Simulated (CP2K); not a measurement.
# Two attempts at BP2H4Cl (SMILES PB(P)Cl)

Wanted: energy and gradient of BP2H4Cl, GFN1-xTB.

The results are computed with CP2K 2026.2.

## 1. The system as given

BP2H4Cl has 8 atoms, charge 0, and is taken as a singlet. As SMILES, `PB(P)Cl`. The coordinates come from a GFN2-xTB relaxation. This is one conformer, not always the lowest.

Bond lengths: P1–B2 1.899 Å, B2–P3 1.899 Å, B2–Cl4 1.711 Å, P1–H5 1.381 Å, P1–H6 1.383 Å, P3–H7 1.383 Å, P3–H8 1.382 Å. Angles: P1–B2–P3 121.3°, P1–B2–Cl4 119.3°, P3–B2–Cl4 119.3°, B2–P1–H5 98.8°, B2–P1–H6 97.4°, B2–P3–H7 97.4°, B2–P3–H8 98.8°, H5–P1–H6 95.5°, H7–P3–H8 95.5°.

## 2. Try one

Input file qs.inp:

```
&GLOBAL
    PROJECT_NAME qs
    RUN_TYPE ENERGY_FORCE
    PRINT_LEVEL MEDIUM
&END GLOBAL

&FORCE_EVAL
    METHOD QUICKSTEP
    &DFT
        &QS
            METHOD XTB
            EPS_DEFAULT 1.0E-10
            &XTB
                GFN_TYPE 1
                CHECK_ATOMIC_CHARGES F
            &END XTB
        &END QS
        &POISSON
            PERIODIC NONE
            POISSON_SOLVER ANALYTIC
        &END POISSON
        &SCF
            SCF_GUESS ATOMIC
            EPS_SCF 1.0E-06
            MAX_SCF 3
            ADDED_MOS 8
            IGNORE_CONVERGENCE_FAILURE T
            &DIAGONALIZATION
                ALGORITHM STANDARD
            &END DIAGONALIZATION
            &MIXING
                METHOD BROYDEN_MIXING
                ALPHA 0.2
                NBUFFER 8
            &END MIXING
            &SMEAR ON
                METHOD FERMI_DIRAC
                ELECTRONIC_TEMPERATURE [K] 300
            &END SMEAR
        &END SCF
        &PRINT
            &MOMENTS
                PERIODIC F
                REFERENCE COM
                MAX_MOMENT 1
            &END MOMENTS
            &MO ON
                ENERGIES T
                OCCUPATION_NUMBERS T
                NDIGITS 6
                &EACH
                    QS_SCF 0
                &END EACH
                ADD_LAST NUMERIC
            &END MO
            &HIRSHFELD OFF
            &END HIRSHFELD
        &END PRINT
    &END DFT
    &SUBSYS
        &CELL
            ABC 14.7 16.2 15
            PERIODIC NONE
        &END CELL
        &COORD
            P      0.007740     1.561590    -0.662290
            B     -0.258390    -0.301410    -0.405530
            P      0.322500    -1.173470     1.178610
            Cl    -1.039450    -1.212140    -1.625230
            H     -1.258800     1.897650    -1.099790
            H     -0.196700     1.953020     0.648750
            H      1.489530    -0.453460     1.361890
            H      0.933570    -2.271790     0.603590
        &END COORD
        &TOPOLOGY
            &CENTER_COORDINATES
            &END CENTER_COORDINATES
        &END TOPOLOGY
    &END SUBSYS
    &PRINT
        &FORCES ON
        &END FORCES
    &END PRINT
&END FORCE_EVAL
```

The run is started by

```bash
OMP_NUM_THREADS=1 cp2k.psmp -i qs.inp -o qs.out
```

Log:

```text
CP2K| version string:                                       CP2K version 2026.2
 CP2K| Input file name                                                    qs.inp

 GLOBAL| Basis set file name                                           BASIS_SET
 GLOBAL| Potential file name                                           POTENTIAL
 GLOBAL| Coordinate file name                                      __STD_INPUT__
 GLOBAL| Method name                                                        CP2K
 GLOBAL| Project name                                                         qs
 GLOBAL| Run type                                                   ENERGY_FORCE
 GLOBAL| FFT library                                                       FFTW3
 GLOBAL| Diagonalization library                                       ScaLAPACK
 GLOBAL| Global print level                                               MEDIUM
 GLOBAL| Total number of message passing processes                             1
 GLOBAL| Number of threads for this process                                    1
 GLOBAL| CPU model name                                                  UNKNOWN

[... 37 lines left out ...]
 xTB| tblite SCC mixer min weight:                                     1.000E+00
[... 1 line left out ...]
 xTB| tblite SCC mixer weight factor:                                  1.000E-02
[... 154 lines left out ...]
  Core Hamiltonian energy:                                    -13.17577221788319
[... 1 line left out ...]
  Electronic energy:                                            0.01872153844724
[... 1 line left out ...]
  Dispersion energy:                                           -0.00357634992527
[... 2 lines left out ...]
  Fermi energy:                                                -0.33053603364712
[... 2 lines left out ...]
  Total energy (extrapolated to T->0):                        -13.07426656105414
[... 1 line left out ...]
 *** WARNING in qs_scf.F:700 :: SCF run NOT converged ***
[... 11 lines left out ...]
 TB_DIPOLE| Dipole type                                             non-periodic
[... 1 line left out ...]
 TB_DIPOLE| Moment [a.u.]           0.68874306       0.80635278       1.07826716
[... 1 line left out ...]
 TB_DIPOLE| Derivative [a.u.]       0.00000000       0.00000000       0.00000000
[... 31 lines left out ...]
 -------------------------------------------------------------------------------
 -                                                                             -
 -                                T I M I N G                                  -
 -                                                                             -
 -------------------------------------------------------------------------------
 SUBROUTINE                       CALLS  ASD         SELF TIME        TOTAL TIME
                                MAXIMUM       AVERAGE  MAXIMUM  AVERAGE  MAXIMUM
 CP2K                                 1  1.0    0.005    0.005    0.094    0.094
 qs_init_subsys                       1  2.0    0.002    0.002    0.077    0.077
 qs_dispersion_pairpot_init           1  3.0    0.069    0.069    0.069    0.069
 qs_forces                            1  2.0    0.000    0.000    0.011    0.011
 qs_energies                          1  3.0    0.000    0.000    0.009    0.009
 scf_env_do_scf                       1  4.0    0.000    0.000    0.005    0.005
 scf_env_do_scf_inner_loop            3  5.0    0.000    0.000    0.005    0.005
 qs_scf_new_mos                       3  6.0    0.000    0.000    0.004    0.004
 cp_dbcsr_plus_fm_fm_t                5  7.6    0.000    0.000    0.003    0.003
 parser_read_line                   586  3.0    0.000    0.000    0.003    0.003
 build_gfn1_xtb_matrices              2  4.0    0.003    0.003    0.003    0.003
 parser_read_line_low                 4  4.0    0.003    0.003    0.003    0.003
 calculate_dm_sparse                  4  7.0    0.000    0.000    0.003    0.003
 dbcsr_multiply_generic               5  8.6    0.000    0.000    0.003    0.003
 -------------------------------------------------------------------------------

 -------------------------------------------------------------------------------
```

Wall time 0.34 s (1 thread of Arm Neoverse V1, shared host).

## 3. What went wrong

No converged result was reached.

Cause: few scf steps. Among its listed settings the sound run differs in this, and the input shows the rest: SCF iteration cap 80 in place of 3.

## 4. The mended input

Edit qs.inp of step 2 so:

```diff
@@ -7,4 +7,6 @@
 &FORCE_EVAL
-    METHOD QUICKSTEP
+    METHOD QS
     &DFT
+        CHARGE 0
+        MULTIPLICITY 1
         &QS
@@ -24,5 +26,4 @@
             EPS_SCF 1.0E-06
-            MAX_SCF 3
+            MAX_SCF 80
             ADDED_MOS 8
-            IGNORE_CONVERGENCE_FAILURE T
             &DIAGONALIZATION
@@ -61,3 +62,3 @@
         &CELL
-            ABC 14.7 16.2 15
+            ABC [angstrom] 14.7 16.2 15
             PERIODIC NONE
```

The run is started by

```bash
OMP_NUM_THREADS=1 cp2k.psmp -i qs.inp > qs.out 2>&1
```

Log:

```text
CP2K| version string:                                       CP2K version 2026.2
[...]
 GLOBAL| Method name                                                        CP2K
[...]
 GLOBAL| Run type                                                   ENERGY_FORCE
[...]
                             - Atoms:                                          8
[...]
                             - Spherical basis functions:                     39
[...]
 Number of electrons:                                                         24
[...]
     1 NoMix/Diag. 0.20E+00    0.0     0.29525251       -13.0812578370 -1.31E+01
[...]
    33 Broy./Diag. 0.20E+00    0.0     0.00000074       -13.0929471785  8.95E-07
  *** SCF run converged in    33 steps ***
[...]
  Fermi energy:                                                -0.30231497261886
[...]
 TB_DIPOLE| Moment [Debye]          0.52889711       0.61594694       0.82666276
 TB_DIPOLE| Derivative [a.u.]       0.00000000       0.00000000       0.00000000
[...]
 ENERGY| Total FORCE_EVAL ( QS ) energy [hartree]            -13.092947433821998
 FORCES| Atomic forces [hartree/bohr]
 FORCES|   Atom     x               y               z               |f|
 FORCES|      1  6.98678867E-03  6.03264755E-03 -5.55107914E-03   1.07713756E-02
 FORCES|      2  1.02581561E-02  1.19785758E-02  1.60717792E-02   2.25170632E-02
 FORCES|      3 -4.60129769E-03 -3.62430007E-03  8.88313142E-03   1.06403720E-02
 FORCES|      4 -1.22919048E-02 -1.43344296E-02 -1.91942536E-02   2.69255671E-02
 FORCES|      5 -3.82209227E-03  3.74569533E-04  1.19342888E-04   3.84225642E-03
 FORCES|      6 -2.01017908E-03  2.40425155E-04  2.84802094E-03   3.49425921E-03
 FORCES|      7  3.10757563E-03  1.07550354E-03 -1.10356420E-03   3.46865797E-03
 FORCES|      8  2.37295341E-03 -1.74299196E-03 -2.07337760E-03   3.60108644E-03
 FORCES| Sum     2.51534904E-16 -2.73218947E-17 -9.58434720E-17
 FORCES| Total atomic force                                       2.70559171E-16
[...]
```

It took 0.38 s on 1 thread of Arm Neoverse V1, shared host.

## 5. Summary of results

Level: GFN1-xTB.

| quantity | value |
| --- | --- |
| total energy | -13.09295 Eh |
| dipole moment (from atomic charges alone) | 1.16 D |
| HOMO energy | -10.58 eV |
| LUMO energy | -7.33 eV |
| HOMO–LUMO gap | 3.25 eV |
| dispersion energy | -9.39 kJ/mol |
| largest force on an atom | 1.385 eV/Å |

Mulliken charges run from -0.17 on Cl4 to +0.24 on B2. The largest force is 1.38 eV/Å: the shape isn't a stationary point for this species at this level.
